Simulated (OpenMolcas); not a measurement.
# GeClF (SMILES [F][Ge][Cl]): a chain of runs, part 2 of 2

OpenMolcas 26.06.

## Step 5: A geometry optimisation at CASSCF(10,10)/6-31G(d) (RICD fitting, Cartesian functions, 3 states averaged, root 2) (run 13)

step13.input reads:

```
&GATEWAY
Coord
3
angstrom
F        0.110400       1.418700       0.206200
Ge      -0.762800       0.035600      -0.410300
Cl       0.641600      -1.519100       0.191000
Basis = 6-31G*
Group = NoSym
RICD
>>> COPY $CurrDir/step2.RasOrb $Project.RasOrb
>>> EXPORT MOLCAS_MAXITER=40
>>> Do While
&SEWARD
&RASSCF
FileOrb = $Project.RasOrb
Spin = 1
Nactel = 10 0 0
Inactive = 24
Ras2 = 10
CIRoot = 3 3 1
RlxRoot = 2
OrbListing = Nothing
OrbAppear = Compact
&SLAPAF
>>> EndDo
```

Run with:

```bash
export MOLCAS_MEM=1860
pymolcas step13.input > step13.log
```

Output:

```text
--- Start Module: gateway ---

                                              &GATEWAY

                       available to each process: 1.9 GB of memory, 1 thread

++    Symmetry information:
      ---------------------

                    Character Table for C1

                             E
                    a        1  x, y, xy, Rz, z, xz, Ry, yz, Rx, I
--

++    Basis set information:
      ----------------------

      Basis set label: F.6-31G**....

      Electronic valence basis set:
      ------------------
      Associated Effective Charge   9.000000 au
      Associated Actual Charge      9.000000 au
      Nuclear Model: Point charge

      Shell  nPrim  nBasis  Cartesian Spherical Contaminant
         s      10       3        X
         p       4       2        X
         d       1       1        X

      Basis set label: GE.6-31G**....

      Electronic valence basis set:
      ------------------
      Associated Effective Charge  32.000000 au
      Associated Actual Charge     32.000000 au
      Nuclear Model: Point charge

      Shell  nPrim  nBasis  Cartesian Spherical Contaminant
         s      22       5        X
         p      16       4        X
         d       5       3        X

      Basis set label: CL.6-31G**....

      Electronic valence basis set:
      ------------------
      Associated Effective Charge  17.000000 au
      Associated Actual Charge     17.000000 au
      Nuclear Model: Point charge

      Shell  nPrim  nBasis  Cartesian Spherical Contaminant
         s      16       4        X
         p      10       3        X
         d       1       1        X
--

++    Molecular structure info:
      -------------------------

                    ************************************************
                    **** Cartesian Coordinates / bohr, angstrom ****
                    ************************************************

     Center  Label                x              y              z                     x              y              z
        1      F1               0.208626       2.680954       0.389662              0.110400       1.418700       0.206200
        2      GE2             -1.441483       0.067274      -0.775355             -0.762800       0.035600      -0.410300
        3      CL3              1.212448      -2.870683       0.360938              0.641600      -1.519100       0.191000

                    ***************************************
                    *    InterNuclear Distances / bohr    *
                    ***************************************

               1 F1            2 GE2           3 CL3
    1 F1       0.000000
    2 GE2      3.303248        0.000000
    3 CL3      5.641734        4.118993        0.000000

                    *******************************************
                    *    InterNuclear Distances / angstrom    *
                    *******************************************

               1 F1            2 GE2           3 CL3
    1 F1       0.000000
    2 GE2      1.748003        0.000000
    3 CL3      2.985477        2.179677        0.000000
--

            Nuclear Potential Energy            246.37735188 au

--- Stop Module: gateway /rc=_RC_ALL_IS_WELL_ ---
--- Module gateway spent 4 seconds ---

>>> COPY step2.RasOrb step13.RasOrb

>>> EXPORT MOLCAS_MAXITER = 40

--- Start Module: seward ---

                                              &SEWARD

                       available to each process: 1.9 GB of memory, 1 thread

               SEWARD will generate:
                  Multipole Moment integrals up to order  2
                  Kinetic Energy integrals
                  Nuclear Attraction integrals (point charge)
                  One-Electron Hamiltonian integrals
                  Velocity integrals
                  Orbital angular momentum around ( -0.4707  -0.3478  -0.2916 )
                  Velocity quadrupole around ( -0.4707  -0.3478  -0.2916 )
                  RI decomposed two-electron repulsion integrals stored Cholesky style
                   - acCD auxiliary basis
                   - CD Threshold:   1.00E-04

                   Integrals are discarded if absolute value <: 1.00E-14
                   Integral cutoff threshold is set to       <: 1.00E-16

            Nuclear Potential Energy            246.37735188 au

      Basis set specifications :
      Symmetry species         a
      Basis functions           69

--- Stop Module: seward /rc=_RC_ALL_IS_WELL_ ---
--- Module seward spent 1 second ---

--- Start Module: rasscf ---

                                              &RASSCF

                       available to each process: 1.9 GB of memory, 1 thread

      Header of the ONEINT file:
      --------------------------

      OrdInt status: non-squared

      Cartesian coordinates in angstrom:
      -----------------------------------------------------
      No.  Label        X            Y            Z
      -----------------------------------------------------
       1   F1         0.11040000   1.41870000   0.20620000
       2   GE2       -0.76280000   0.03560000  -0.41030000
       3   CL3        0.64160000  -1.51910000   0.19100000
      -----------------------------------------------------
      Nuclear repulsion energy =  246.37735188

++    Wave function specifications:
      -----------------------------

[... 64 lines left out ...]
                                         RASSCF iterations: Energy and convergence statistics
[... 24 lines left out ...]
      energy=   -2634.144161
[... 9 lines left out ...]
      conf/sym  1111111111     Coeff  Weight
[... 18 lines left out ...]
      Natural orbitals and occupation numbers for root  1
[... 12 lines left out ...]
++    Final optimization conditions:
[... 17 lines left out ...]
::    RASSCF root number  2 Total energy:  -2633.97889179
[... 42 lines left out ...]
      Von Neumann Entropy (Root   2) =  1.32842
[... 82 lines left out ...]
      Natural orbitals for root   1 are written to the RASORB.1 file
[... 3 lines left out ...]
      Spin density orbitals for root   2 are written to the SPDORB.2 file
[... 62 lines left out ...]
     RASSCF state energy =          -2633.9788917898
[... 31 lines left out ...]
      Dipole Moment (debye):
[... 76 lines left out ...]
 Convergence criterion on energy change <=: 0.0E+00
[... 46 lines left out ...]
 Convergence not reached yet!
[... 157 lines left out ...]
Iter      Energy       Change     Norm      Max    Element    Max     Element     Final Energy Update Update   Index
[... 84 lines left out ...]
       +  Value      Threshold Converged? +  Value      Threshold Converged? +
[... 85 lines left out ...]
 Convergence not reached yet!
[... 142 lines left out ...]
Iter      Energy       Change     Norm      Max    Element    Max     Element     Final Energy Update Update   Index
[... 89 lines left out ...]
       +  Value      Threshold Converged? +  Value      Threshold Converged? +
[... 86 lines left out ...]
 Convergence not reached yet!
[... 141 lines left out ...]
Iter      Energy       Change     Norm      Max    Element    Max     Element     Final Energy Update Update   Index
[... 87 lines left out ...]
       +  Value      Threshold Converged? +  Value      Threshold Converged? +
[... 85 lines left out ...]
 Convergence not reached yet!
[... 142 lines left out ...]
Iter      Energy       Change     Norm      Max    Element    Max     Element     Final Energy Update Update   Index
[... 88 lines left out ...]
       +  Value      Threshold Converged? +  Value      Threshold Converged? +
[... 86 lines left out ...]
 Convergence not reached yet!
[... 143 lines left out ...]
Iter      Energy       Change     Norm      Max    Element    Max     Element     Final Energy Update Update   Index
[... 88 lines left out ...]
       +  Value      Threshold Converged? +  Value      Threshold Converged? +
[... 85 lines left out ...]
 Convergence not reached yet!
[... 143 lines left out ...]
Iter      Energy       Change     Norm      Max    Element    Max     Element     Final Energy Update Update   Index
[... 88 lines left out ...]
       +  Value      Threshold Converged? +  Value      Threshold Converged? +
[... 85 lines left out ...]
 Convergence not reached yet!
[... 141 lines left out ...]
Iter      Energy       Change     Norm      Max    Element    Max     Element     Final Energy Update Update   Index
[... 87 lines left out ...]
       +  Value      Threshold Converged? +  Value      Threshold Converged? +
[... 85 lines left out ...]
 Convergence not reached yet!
[... 143 lines left out ...]
Iter      Energy       Change     Norm      Max    Element    Max     Element     Final Energy Update Update   Index
[... 87 lines left out ...]
       +  Value      Threshold Converged? +  Value      Threshold Converged? +
[... 85 lines left out ...]
 Convergence not reached yet!
[... 143 lines left out ...]
Iter      Energy       Change     Norm      Max    Element    Max     Element     Final Energy Update Update   Index
[... 88 lines left out ...]
       +  Value      Threshold Converged? +  Value      Threshold Converged? +
[... 85 lines left out ...]
 Convergence not reached yet!
[... 39 lines left out ...]
--- Start Module: slapaf ---
--- Stop Module: slapaf /rc=_RC_INVOKED_OTHER_MODULE_ ---

--- Start Module: alaska ---
--- Stop Module: alaska /rc=_RC_INVOKED_OTHER_MODULE_ ---

--- Start Module: mclr ---

--- Stop Module: mclr /rc=_RC_ALL_IS_WELL_ ---
--- Module mclr spent 14 seconds ---

--- Start Module: alaska ---
--- Stop Module: alaska /rc=_RC_ALL_IS_WELL_ ---
--- Module alaska spent 1 second ---

>>> EXPORT MOLCAS_TRAP = UNKNOWN_VARIABLE

--- Start Module: slapaf ---

**********************************************************************************************************************
*                                    Energy Statistics for Geometry Optimization                                     *
**********************************************************************************************************************
                       Energy     Grad      Grad              Step                 Estimated   Geom       Hessian
Iter      Energy       Change     Norm      Max    Element    Max     Element     Final Energy Update Update   Index
  1  -2633.97889179  0.00000000 0.056440  0.031963 nrc003   0.074475  nrc001    -2633.98120641 RS-RFO  None      0
  2  -2633.98289112 -0.00399933 0.042212  0.027596 nrc002   0.262306  nrc002    -2633.98803861 RS-RFO  BFGS      0
  3  -2633.99042719 -0.00753607 0.030316  0.018635 nrc002   0.282556* nrc002    -2633.99357929 RS-RFO  BFGS      0
[... 34 lines of this table left out ...]
 38  -2634.01371223  0.00077982 0.001926 -0.001310 nrc001  -0.456515  nrc001    -2634.01451694 RS-RFO  BFGS      0

       +----------------------------------+----------------------------------+
       +    Cartesian Displacements       +    Gradient in internals         +
       +  Value      Threshold Converged? +  Value      Threshold Converged? +
 +-----+----------------------------------+----------------------------------+
 + RMS + 1.9745E-01  1.2000E-03     No    + 1.1117E-03  3.0000E-04     No    +
 +-----+----------------------------------+----------------------------------+
 + Max + 2.7159E-01  1.8000E-03     No    + 1.3101E-03  4.5000E-04     No    +
 +-----+----------------------------------+----------------------------------+

 Convergence not reached yet!

*****************************************************************************************************************
*****************************************************************************************************************

++ Geometry section

********************************************************************************
  Geometrical information of the new structure
********************************************************************************

 *********************************************************
 * Nuclear coordinates for the next iteration / bohr     *
 *********************************************************
  ATOM              X               Y               Z
  F1              -0.459997        4.156327        0.179304
  GE2             -2.078550        1.534573       -0.969428
  CL3              2.518139       -5.813354        0.765369

 *********************************************************
 * Nuclear coordinates for the next iteration / angstrom *
 *********************************************************
  ATOM              X               Y               Z
  F1              -0.243420        2.199433        0.094883
  GE2             -1.099922        0.812061       -0.512999
  CL3              1.332542       -3.076295        0.405016

--
--- Stop Module: slapaf /rc=_RC_CONTINUE_LOOP_ ---

>>> END DO

--- Start Module: seward ---
--- Stop Module: seward /rc=_RC_ALL_IS_WELL_ ---

--- Start Module: rasscf ---
--- Stop Module: rasscf /rc=_RC_ALL_IS_WELL_ ---
           step13.SpdOrb.1 step13.SpdOrb.2 step13.SpdOrb.3 xmldump
--- Module rasscf spent 13 seconds ---

--- Start Module: slapaf ---
--- Stop Module: slapaf /rc=_RC_INVOKED_OTHER_MODULE_ ---

--- Start Module: alaska ---
--- Stop Module: alaska /rc=_RC_INVOKED_OTHER_MODULE_ ---

--- Start Module: mclr ---

--- Stop Module: mclr /rc=_RC_ALL_IS_WELL_ ---
--- Module mclr spent 22 seconds ---

--- Start Module: alaska ---
--- Stop Module: alaska /rc=_RC_ALL_IS_WELL_ ---
--- Module alaska spent 2 seconds ---

>>> EXPORT MOLCAS_TRAP = UNKNOWN_VARIABLE

--- Start Module: slapaf ---

**********************************************************************************************************************
*                                    Energy Statistics for Geometry Optimization                                     *
**********************************************************************************************************************
                       Energy     Grad      Grad              Step                 Estimated   Geom       Hessian
Iter      Energy       Change     Norm      Max    Element    Max     Element     Final Energy Update Update   Index
  1  -2633.97889179  0.00000000 0.056440  0.031963 nrc003   0.074475  nrc001    -2633.98120641 RS-RFO  None      0
  2  -2633.98289112 -0.00399933 0.042212  0.027596 nrc002   0.262306  nrc002    -2633.98803861 RS-RFO  BFGS      0
  3  -2633.99042719 -0.00753607 0.030316  0.018635 nrc002   0.282556* nrc002    -2633.99357929 RS-RFO  BFGS      0
[... 35 lines of this table left out ...]
 39  -2634.01451841 -0.00080618 0.002314 -0.001464 nrc002   0.038402  nrc003    -2634.01453208 RS-RFO  BFGS      0

       +----------------------------------+----------------------------------+
       +    Cartesian Displacements       +    Gradient in internals         +
       +  Value      Threshold Converged? +  Value      Threshold Converged? +
 +-----+----------------------------------+----------------------------------+
 + RMS + 5.2041E-02  1.2000E-03     No    + 1.3360E-03  3.0000E-04     No    +
 +-----+----------------------------------+----------------------------------+
 + Max + 6.5568E-02  1.8000E-03     No    + 1.4639E-03  4.5000E-04     No    +
 +-----+----------------------------------+----------------------------------+

 Convergence not reached yet!

*****************************************************************************************************************
*****************************************************************************************************************

++ Geometry section

********************************************************************************
  Geometrical information of the new structure
********************************************************************************

 *********************************************************
 * Nuclear coordinates for the next iteration / bohr     *
 *********************************************************
  ATOM              X               Y               Z
  F1              -0.500787        4.204715        0.162173
  GE2             -2.037229        1.525655       -0.947934
  CL3              2.517607       -5.852824        0.761005

 *********************************************************
 * Nuclear coordinates for the next iteration / angstrom *
 *********************************************************
  ATOM              X               Y               Z
  F1              -0.265005        2.225039        0.085818
  GE2             -1.078055        0.807342       -0.501625
  CL3              1.332260       -3.097181        0.402707

--
--- Stop Module: slapaf /rc=_RC_CONTINUE_LOOP_ ---

>>> END DO

--- Start Module: seward ---
--- Stop Module: seward /rc=_RC_ALL_IS_WELL_ ---
--- Module seward spent 1 second ---

--- Start Module: rasscf ---
```

It took 25 min on 1 thread of AMD EPYC 7R43 (Zen 3), shared host.

The run was cut off at its time limit.

## Step 6: Overview of the runs

| run | level | task | active rule | partner | energy (Eh) | dipole moment (D) of the reference | wall time |
| --- | --- | --- | --- | --- | --- | --- | --- |
| 1 | HF/6-31G* (RICD fitting, Cartesian functions) | energy | – | base | -2634.077112 | 2.61 | 8.4 s |
| 2 | CASSCF(10,10)/6-31G* (RICD fitting, Cartesian functions, 3 states averaged) | excited | frontier window | base | -2634.144159 | 2.16 | 63 s |
| 3 | CASPT2[IPEA 0](10,10)/6-31G* (RICD fitting, Cartesian functions, ipea shift 0 Eh, pt2 variant XMS, 3 states averaged) | excited | frontier window | base | -2634.416545 | 2.16 | 66 s |
| 4 | CASPT2[IPEA 0](10,10)/6-31G* (RICD fitting, Cartesian functions, ipea shift 0 Eh, pt2 variant MS, 3 states averaged, sigma2 shift 0.3) | excited | frontier window | base | -2634.411889 | 2.16 | 67 s |
| 5 | MC-PDFT[tPBE](10,10)/6-31G* (RICD fitting, Cartesian functions) | gradient | frontier window | base | -2636.179192 | 2.50 | 39 s |
| 6 | MC-PDFT[ftLSDA](10,10)/6-31G* (RICD fitting, Cartesian functions, 3 states averaged) | excited | frontier window | base | -2633.074138 | 2.16 | 22 s |
| 7 | MC-PDFT[tBLYP](10,10)/6-31G* (RICD fitting, Cartesian functions, 3 states averaged) | excited | frontier window | base | -2636.819515 | – | 29 s |
| 8 | CASSCF(10,10)/6-31G* (RICD fitting, Cartesian functions, root 2, 3 states averaged) | gradient | frontier window | base | -2633.978892 | – | 40 s |
| 9 | CASPT2[IPEA 0](10,10)/6-31G* (RICD fitting, Cartesian functions, ipea shift 0 Eh, pt2 variant SS, real shift 0.2 Eh) | energy | frontier window | rattled | -2634.413679 | 2.52 | 30 s |
| 10 | CASPT2(10,10)/6-31G* (RICD fitting, Cartesian functions, ipea shift 0.25 Eh, pt2 variant SS, sigma2 shift 0.3) | energy | frontier window | F1–Ge2 2.62 Å | -2634.293920 | 7.31 | 32 s |
| 11 | RASSCF(10,10)/6-31G* (RICD fitting, Cartesian functions, 3 states averaged) | excited | frontier window | base | timeout | – | 6.8 min |
| 12 | CASPT2(10,10)/6-31G* (RICD fitting, Cartesian functions, ipea shift 0.25 Eh, pt2 variant SS, 3 states averaged, sigma2 shift 0.3) | excited | frontier window | base | -2634.410964 | 2.16 | 47 s |
| 13 | CASSCF(10,10)/6-31G* (RICD fitting, Cartesian functions, 3 states averaged, root 2) | optimise | frontier window | base | timeout | – | 25 min |

## Step 7: What came out

The summary covers parts 1 to 2.

| quantity | value |
| --- | --- |
| run 12, CASPT2(10,10)/6-31G*: energy of the lowest of 3 roots | -2634.41096 Eh |
| run 12, CASPT2(10,10)/6-31G*: dipole moment (CASSCF density) | 2.16 D |
| run 12, CASPT2(10,10)/6-31G*: lowest excitation energy within this active space | 4.63 eV |

All runs together took 39 min, the longest 25 min. 2 of the 13 runs did not end normally.
